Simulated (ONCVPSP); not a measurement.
# An ONCV potential for Cr, from input to tests

Do these settings give a usable potential? It is generated, then checked for transferability, scattering, ghosts and hardness.

Program: ONCVPSP 4.0.1.1 (patched build). Reference atom: LDA (Perdew-Wang 92), scalar-relativistic, spherical and spin-unpolarised. All values are calculated.

## 1. Settings

The settings as typed:

```
element                 : chromium (Cr, Z = 24)
type                    : optimised norm-conserving Vanderbilt (ONCV)
frozen core             : [Ne] 3s2
valence charge          : 12
reference configuration : 3p6 3d5 4s1
partial waves           : 4s: rc 2.25 bohr, ncon 3, nbas 7, qcut 3.1 1/bohr, 2 projectors, debl 1.4 Ha; 3p: rc 1.35 bohr, ncon 4, nbas 8, qcut 11 1/bohr, 1 projector; 3d: rc 1.05 bohr, ncon 3, nbas 8, qcut 10.9 1/bohr, local
local potential         : the d channel
core correction         : Teter function, fcfact 3, rcfact 1.7
```

An earlier all-electron run gives the scale for the radii.

All-electron outer shells of the reference configuration (LDA (PZ), scalar-relativistic, ld1.x):

| shell | level (eV) | outermost node (bohr) | outermost maximum (bohr) |
| --- | --- | --- | --- |
| 3s | -73.56 | 0.36 | 0.78 |
| 3p | -45.35 | 0.33 | 0.80 |
| 4s | -4.20 | 1.12 | 2.74 |
| 3d | -3.13 | – | 0.84 |
| 4p | -1.08 | 1.25 | 3.85 |

## 2. Generating the potential

The input, Cr.dat:

```
# ATOM AND REFERENCE CONFIGURATION
# atsym  z   nc   nv     iexc    psfile
  Cr 24.00    4    3  -001012      upf
#
#   n    l    f
    1    0    2.00
    2    0    2.00
    2    1    6.00
    3    0    2.00
    3    1    6.00
    3    2    5.00
    4    0    1.00
#
# PSEUDOPOTENTIAL AND OPTIMIZATION
# lmax
    2
#
#   l,   rc,      ep,       ncon, nbas, qcut
    0    2.25    0.00    3    7    3.10
    1    1.35    0.00    4    8   11.00
    2    1.05    0.00    3    8   10.90
#
# LOCAL POTENTIAL
# lloc, lpopt,  rc(5),   dvloc0
    2    5    1.05    0.00
#
# VANDERBILT-KLEINMAN-BYLANDER PROJECTORs
# l, nproj, debl
    0    2    1.40
    1    1    0.40
    2    0    3.20
#
# MODEL CORE CHARGE
# icmod, fcfact, rcfact
    3    3.00    1.70
#
# LOG DERIVATIVE ANALYSIS
# epsh1, epsh2, depsh
   -3.00    5.00    0.02
#
# OUTPUT GRID
# rlmax, drl
    6.00    0.01
#
# TEST CONFIGURATIONS
# ncnf
    4
# nvcnf
#   n    l    f
    3
    3    1    6.00
    3    2    5.00
    4    0    0.00
#
    3
    3    1    6.00
    3    2    4.00
    4    0    0.00
#
    3
    3    1    6.00
    3    2    3.00
    4    0    0.00
#
    3
    3    1    6.00
    3    2    2.00
    4    0    0.00
#
```

On the command line:

```bash
$ oncvpsp.x < Cr.dat > Cr.out
```

The output, Cr.out (without the consistency checks and plot data):

```text
ONCVPSP  (Optimized Norm-Conservinng Vanderbilt PSeudopotential)
scalar-relativistic version 4.0.1.1, modified

#   n    l    f        energy (Ha)
    1    0    2.00    -2.1559744E+02
    2    0    2.00    -2.4455340E+01
    2    1    6.00    -2.0590418E+01
    3    0    2.00    -2.7032797E+00
    3    1    6.00    -1.6665341E+00
    3    2    5.00    -1.1498418E-01
    4    0    1.00    -1.5403243E-01

Reference configufation results
  iterations    37
  all-electron total energy (Ha)   -1.04848122D+03

Begin loop to  construct optimized pseudo wave functions
and semi-local pseudopoentials for all angular momenta

   Wellstate for l =  0  n =  5
     eigenvalue =   1.2460
     asymptotic potential =   1.7460
     half-point radius =  3.5591

Calculating optimized projector #   1

 for l=   0

    Fraction of norm inside rc  0.190292
    Optimizing pswf for qcut=   3.10 a_B^-1,  ecut=   4.80 Ha
    Residual kinetic energy error=  4.90D-05 Ha

    Energy error per electron        Cutoff
         Ha          eV             Ha
         0.01000     0.27211        2.02
         0.00100     0.02721        3.36
         0.00010     0.00272        4.46
         0.00001     0.00027        8.78

Calculating optimized projector #   2

 for l=   0

    Fraction of norm inside rc  0.275498
    Optimizing pswf for qcut=   3.10 a_B^-1,  ecut=   4.80 Ha
    Residual kinetic energy error=  3.57D-03 Ha

    Energy error per electron        Cutoff
         Ha          eV             Ha
         0.01000     0.27211        4.20
         0.00100     0.02721       11.54
         0.00010     0.00272       38.87
         0.00001     0.00027       79.91

Calculating optimized projector #   1

 for l=   1

    Fraction of norm inside rc  0.846609
    Optimizing pswf for qcut=  11.01 a_B^-1,  ecut=  60.65 Ha
    Residual kinetic energy error=  8.44D-09 Ha

    Energy error per electron        Cutoff
         Ha          eV             Ha
         0.01000     0.27211       20.99
         0.00100     0.02721       27.54
         0.00010     0.00272       33.49
         0.00001     0.00027       38.39

Calculating optimized projector #   1

 for l=   2

    Fraction of norm inside rc  0.396401
    Optimizing pswf for qcut=  10.91 a_B^-1,  ecut=  59.49 Ha
    Residual kinetic energy error=  3.75D-04 Ha

    Energy error per electron        Cutoff
         Ha          eV             Ha
         0.01000     0.27211       45.27
         0.00100     0.02721       55.00
         0.00010     0.00272      159.81
         0.00001     0.00027      380.79

Construct Vanderbilt / Kleinmman-Bylander projectors

B matrix Hermiticity error, ll=   0
   1   2    5.7327E-05

  Orthonormal projector coefficients  7.2280E+00  5.7894E-01

Model core correction analysis
  based on d2Exc/dn_idn_j

d2excae - all-electron derivatives

   -3.475459D-02   -2.329372D-02   -2.653279D-03
   -2.329399D-02   -2.081119D-02   -1.005378D-02
   -2.653137D-03   -1.004850D-02   -3.067533D-02

d2excps - pseudofunction derivatives with no core correction

   -4.358579D-02   -2.997858D-02   -2.385746D-03
   -2.997923D-02   -2.507664D-02   -1.023065D-02
   -2.385601D-03   -1.022537D-02   -3.092823D-02

rms 2nd derivative error    4.544025E-03

rmatch, rhocmatch    0.4911   23.3196

Teter function model core charge with specified parameters

d2excps - pseudofunction derivatives with core correction

   -3.718577D-02   -2.622044D-02   -2.367947D-03
   -2.622077D-02   -2.279934D-02   -1.021950D-02
   -2.367798D-03   -1.021421D-02   -3.092798D-02

rms 2nd derivative error    1.740903E-03

Pseudoatom total energy  -60.078630

Diagnostic tests using Vanderbilt-Kleinman-Bylander pseudopotentials
  1 or more projectors used as specified by nproj input data

   l    rcore       rmatch      e in        delta e   norm test  slope test

   0   2.2575917   2.3261371  -0.1540324  -0.0000029   0.9999873   1.0000442
   0   2.2575917   2.3261371   1.2459676   0.0001097   1.0001702   1.0001702

   1   1.3577413   1.3989653  -1.6665341  -0.0000077   0.9999939   1.0000074

   2   1.0560922   1.0881575  -0.1149842  -0.0000623   0.9999255   0.9994614

 Testing for bound ghosts
   n   l    E NL Schr. Eq   E Basis Diag.   E Cutoff

       0                       -9.122496     36.45  WARNING - GHOST(-)
   1   0       -0.154035       -0.142133     36.45

   2   1       -1.666542       -1.666206    121.00

 Testing for highly-localized positive-energy ghosts
       l    <radius>/rc     E Basis Diag.   E Cutoff

       0        0.882620        2.904343     36.45  WARNING - GHOST(+)

Test configuration 0

   n   l     f        eae           eps        diff
   1   0  2.0000 -215.59744222
   2   0  2.0000  -24.45533960
   2   1  6.0000  -20.59041832
   3   0  2.0000   -2.70327965
   3   1  6.0000   -1.66653405   -1.66654172   -7.67D-06
   3   2  5.0000   -0.11498418   -0.11504645   -6.23D-05
   4   0  1.0000   -0.15403243   -0.15403536   -2.93D-06

    Total energies and differences
      AE_ref= -1.04848122D+03  AE_tst= -1.04848122D+03  dif=  0.00D+00
      PS_ref= -6.00786302D+01  PS_tst= -6.00786302D+01  dif=  1.14D-13
      PSP excitation error= -1.14D-13

Test configuration 1

   n   l     f        eae           eps        diff
   1   0  2.0000 -215.85898812
   2   0  2.0000  -24.70715512
   2   1  6.0000  -20.84311715
   3   0  2.0000   -2.96327971
   3   1  6.0000   -1.92781864   -1.92536877    2.45D-03
   3   2  5.0000   -0.37339174   -0.37252261    8.69D-04

    Total energies and differences
      AE_ref= -1.04848122D+03  AE_tst= -1.04821909D+03  dif=  2.62D-01
      PS_ref= -6.00786302D+01  PS_tst= -5.98159402D+01  dif=  2.63D-01
      PSP excitation error= -5.51D-04

Test configuration 2

   n   l     f        eae           eps        diff
   1   0  2.0000 -216.38447979
   2   0  2.0000  -25.24789720
   2   1  6.0000  -21.38224049
   3   0  2.0000   -3.48344412
   3   1  6.0000   -2.44173179   -2.44022609    1.51D-03
   3   2  4.0000   -0.85052338   -0.84911234    1.41D-03

    Total energies and differences
      AE_ref= -1.04848122D+03  AE_tst= -1.04761848D+03  dif=  8.63D-01
      PS_ref= -6.00786302D+01  PS_tst= -5.92165932D+01  dif=  8.62D-01
      PSP excitation error=  7.07D-04

Test configuration 3

psatom: WARNING lschvkbb convergence error n,l,iter=   3   2   3
ea(ii),et,emin,emax -1.150465E-01 -1.265511E-01 -1.265511E-01 -1.265511E-01
run_config: WARNING for fully non-local PS atom, stg. 1
 WARNING no output for configuration 4

Test configuration 4

psatom: WARNING lschvkbb convergence error n,l,iter=   3   2   3
ea(ii),et,emin,emax -1.150465E-01 -1.265511E-01 -1.265511E-01 -1.265511E-01
run_config: WARNING for fully non-local PS atom, stg. 1
 WARNING no output for configuration 5
```

Wall time 1.8 s (1 thread of AMD EPYC 9R45, shared host).

Partial waves on a coarse radial grid (AE all-electron, PS pseudo):

```csv
r (bohr),3p AE,3p PS
0.113,-0.5114,0.0619
0.225,-0.4418,0.2289
0.338,0.0396,0.4607
0.450,0.5212,0.6987
0.563,0.8601,0.8978
0.675,1.0376,1.0243
0.788,1.0921,1.0728
0.900,1.0645,1.0529
1.013,0.9891,0.9846
1.125,0.8913,0.8903
1.238,0.7852,0.7852
1.350,0.6819,0.6819
1.463,0.5847,0.5847
1.575,0.4977,0.4977
1.688,0.4202,0.4202
1.800,0.3535,0.3535
1.913,0.2957,0.2957
2.025,0.2469,0.2469
2.138,0.2052,0.2052
2.250,0.1705,0.1705
2.363,0.1412,0.1412
2.475,0.1169,0.1169
2.588,0.0965,0.0965
2.700,0.0797,0.0797
2.813,0.0656,0.0656
2.925,0.0541,0.0541
```

Densities times 4π (e/bohr³); a dash where the program caps the true core:

```csv
r (bohr),pseudo valence,true core,model core
0.113,1.898,–,66.01
0.338,15.12,–,41.31
0.563,23.62,12.39,15.45
0.788,16.9,4.715,3.037
1.013,8.647,1.997,0.2147
1.238,4.126,0.7233,0.0001349
1.463,1.976,0.242,0.001056
1.688,1.006,0.07806,3.841e-06
1.913,0.5587,0.0248,4.357e-05
2.138,0.3397,0.007832,1.921e-06
2.363,0.2226,0.002474,3.561e-06
2.588,0.1537,0.0007823,0
2.813,0.1098,0.0002483,0
```

## 3. Transferability, from the output's test configurations

2 tests gave no usable energy difference (3p6 3d3 4s0; 3p6 3d2 4s0).

Energies count from the reference configuration 3p6 3d5 4s1; the error is all-electron less pseudo.

| valence configuration | charge | ΔE all-electron (eV) | error AE − PS (meV) |
| --- | --- | --- | --- |
| 3p6 3d5 4s0 | +1 | 7.133 | -15 |
| 3p6 3d4 4s0 | +2 | 23.476 | +19 |

## 4. Does it scatter like the atom?

Taken from the files of the generation run. The phase is arctan(r·R′/R) of the radial function R, unwrapped, with energies in Ha. A pole is an energy at which the radial function vanishes at the test radius. The pseudo phase is shifted by a multiple of π to meet the all-electron one at the reference energy. Levels narrower than the energy grid can be missing from the poles. The last column is the largest difference on the grid between −0.5 and +0.5 Ha.

| channel | radius (bohr) | reference (Ha) | poles AE | poles PS | window around the reference with phases within 0.05 rad (Ha) | largest difference near zero (rad) |
| --- | --- | --- | --- | --- | --- | --- |
| s | 2.28 | -0.15 | -2.68, 1.73 | 1.72, 3.24 | -2.5 to 2.5 | 0.001 |
| p | 1.37 | -1.67 | -0.65 | -0.64 | the whole range | 0.004 |
| d | 1.07 | -0.11 | 2.67 | 3.06 | below 3.5 | 0.002 |

Phases (rad) along the scan:

```csv
E (Ha),p AE,p PS,s AE,s PS
-2.98,0.516,0.523,1.283,-1.807
-2.54,-0.129,-0.124,-1.771,-1.836
-2.10,-0.852,-0.851,-1.858,-1.877
-1.66,-1.236,-1.236,-1.930,-1.941
-1.22,-1.428,-1.427,-2.046,-2.054
-0.78,-1.544,-1.542,-2.299,-2.303
-0.34,-1.626,-1.624,-3.022,-3.023
0.10,-1.694,-1.690,-4.024,-4.024
0.54,-1.756,-1.752,-4.413,-4.414
0.98,-1.822,-1.816,-4.573,-4.574
1.42,-1.898,-1.890,-4.665,-4.665
1.86,-1.994,-1.983,-4.731,-4.734
2.30,-2.130,-2.115,-4.793,-4.810
2.74,-2.338,-2.320,-4.864,-5.068
3.18,-2.678,-2.663,-4.976,-7.824
3.62,-3.172,-3.181,-5.236,-7.967
4.06,-3.660,-3.695,-6.251,-8.085
4.50,-3.990,-4.032,-7.310,-8.319
4.94,-4.190,-4.232,-7.577,-9.224
```

## 5. Plane-wave cutoff and ghosts

Read off the output, the cutoffs (Ha) at which the residual kinetic energy of the hardest occupied pseudo-wave falls to 1 and 0.1 mHa per electron: 55 Ha and 160 Ha.

The program's own ghost test: GHOST(-) flagged for s at -248.2 eV; GHOST(+) flagged for s at 79.0 eV.

Cutoff (Ha) at which the first wave of each channel reaches a given error (Ha per electron):

```csv
error,s,p,d
1.0e-02,2.0,21.0,45.3
3.2e-03,2.7,24.4,50.6
1.0e-03,3.4,27.5,55.0
3.2e-04,3.9,30.5,61.7
1.0e-04,4.5,33.5,159.8
3.2e-05,5.7,36.1,242.2
1.0e-05,8.8,38.4,380.8
```

## 6. Outcome

| quantity | value |
| --- | --- |
| cutoffs for 1 and 0.1 mHa per electron, occupied waves | 55 Ha and 160 Ha |
| bound ghosts | s at -248.24 eV |
| GHOST(+) flags | s at 79 eV |
| largest test error (AE − PS) | +19 meV, for 3p6 3d4 4s0 (2 tests unsolved) |
| largest phase difference near zero energy, channels read | 0.004 rad |
| rms error of d²Exc/dn², without and with the model core | 4.54 and 1.74 mHa |

What this shows: It has a bound ghost (s), a state that the atom doesn't have, and that rules the file out. By total energies transferability is good where solved: the largest error is 19 meV on 23.5 eV, for 3p6 3d4 4s0. Atomic tests can pass in spite of a ghost, since they solve only for the levels asked. Of the tests 2 gave no usable energy difference, which is a warning in itself. The potential is hard: the looser tolerance needs 55 Ha. The tighter tolerance needs 160 Ha, and converged work needs a cutoff nearer that. At the looser tolerance the 3d wave is the slowest; 3p needs 28 Ha. Near zero energy the phases of the channels with partial waves agree within 0.004 rad. The program also flags highly localised states, GHOST(+) (s).
